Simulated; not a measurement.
# TiNbB8: one candidate of a structure search, part 3 of 4

The task: take a trial cell of TiNbB8 to zero force and stress.

DFT PBE+D3(BJ), scalar-relativistic, plane waves, PAW. Earlier steps stand in the parts before.

### Step 4. Spin check on a coarse mesh

Input file input.yaml:

```yaml
crystal:
  lattice:
    - [3.0303732311, 0.0, 0.0]
    - [-1.5151866156, 2.6243802011, 0.0]
    - [0.0, 0.0, 10.4824758788]
  atoms:
    - { symbol: Ti, position: [0.3333333333, 0.6666666667, 0.5], spin: 1.0 }
    - { symbol: Nb, position: [0.0, 0.0, 0.0], spin: 1.0 }
    - { symbol: B, position: [0.3333333333, 0.6666666667, 0.8516281902] }
    - { symbol: B, position: [0.6666666667, 0.3333333333, 0.8327386563] }
    - { symbol: B, position: [0.3333333333, 0.6666666667, 0.1483718098] }
    - { symbol: B, position: [0.6666666667, 0.3333333333, 0.1672613437] }
    - { symbol: B, position: [0.6666666667, 0.3333333333, 0.3425104463] }
    - { symbol: B, position: [0.0, 0.0, 0.3692250768] }
    - { symbol: B, position: [0.6666666667, 0.3333333333, 0.6574895537] }
    - { symbol: B, position: [0.0, 0.0, 0.6307749232] }
basis:
  ecutwfc: 420
kpoints:
  mp_grid: { grid: [6, 6, 2] }
hamiltonian:
  xc: pbe
  dispersion: d3bj
scf:
  occupations: { method: gaussian, width: 0.1 }
  lower_state_search: "off"
output:
  forces: true
  stress: true
  eigenvalues: true
  populations: true
magnetization:
  spin_polarized: true
```

The run is started by

```
$ dft run input.yaml --threads 1 --pin off --max-ram 2560MiB --backend cpu --events-out ev --progress --plain --runs-dir out
```

Log (excerpt; [...] marks lines left out):

```text
[...]
SCF converged after 23 iterations
Magnetization: -0.0028 μB (24.4986 up, 24.5014 down)
Absolute magnetization: 0.0028 μB (∫|ρ↑−ρ↓|, with the PAW one-centre terms)
Spin contamination: 0.0000 ħ² per cell (⟨S²⟩ above its minimum at these occupations)
[...]
Free energy (F): -8304.672630 eV
[...]
E sigma→0 (E₀):  -8304.654470 eV
Entropy (-TS):   -0.036321 eV (-3.632 meV/atom)
Fermi energy:    13.770128 eV
[...]
--- Löwdin populations: 10 sites ---
  site symbol       q [e]    m [muB]
     0     Ti     11.0993    -0.0006
     1     Nb     12.3054    -0.0006
     2      B      3.1098    -0.0005
     3      B      3.2104    -0.0000
     4      B      3.1098    -0.0005
     5      B      3.2104    -0.0000
     6      B      3.2266    -0.0000
     7      B      3.1867    -0.0002
     8      B      3.2266    -0.0000
     9      B      3.1867    -0.0002
  spilling = 0.002624 (of n_electrons = 49.000000)
```

Wall time 42 s (1 thread of Intel Xeon at 2.50GHz (Skylake/Cascade Lake), shared host); peak memory 0.4 GiB.

By site:

```tsv
atom	Löwdin electrons
Ti1	11.10
Nb2	12.31
B3	3.11
B4	3.21
B5	3.11
B6	3.21
B7	3.23
B8	3.19
B9	3.23
B10	3.19
```

The same cell is solved with trial moments on Nb and Ti. The largest site moment that stays is 0.00 μB and the cell's total 0.00 μB. The workflow keeps spin only above 0.25 μB on a site, so the next run goes without spin.

[end of part 3 of 4]
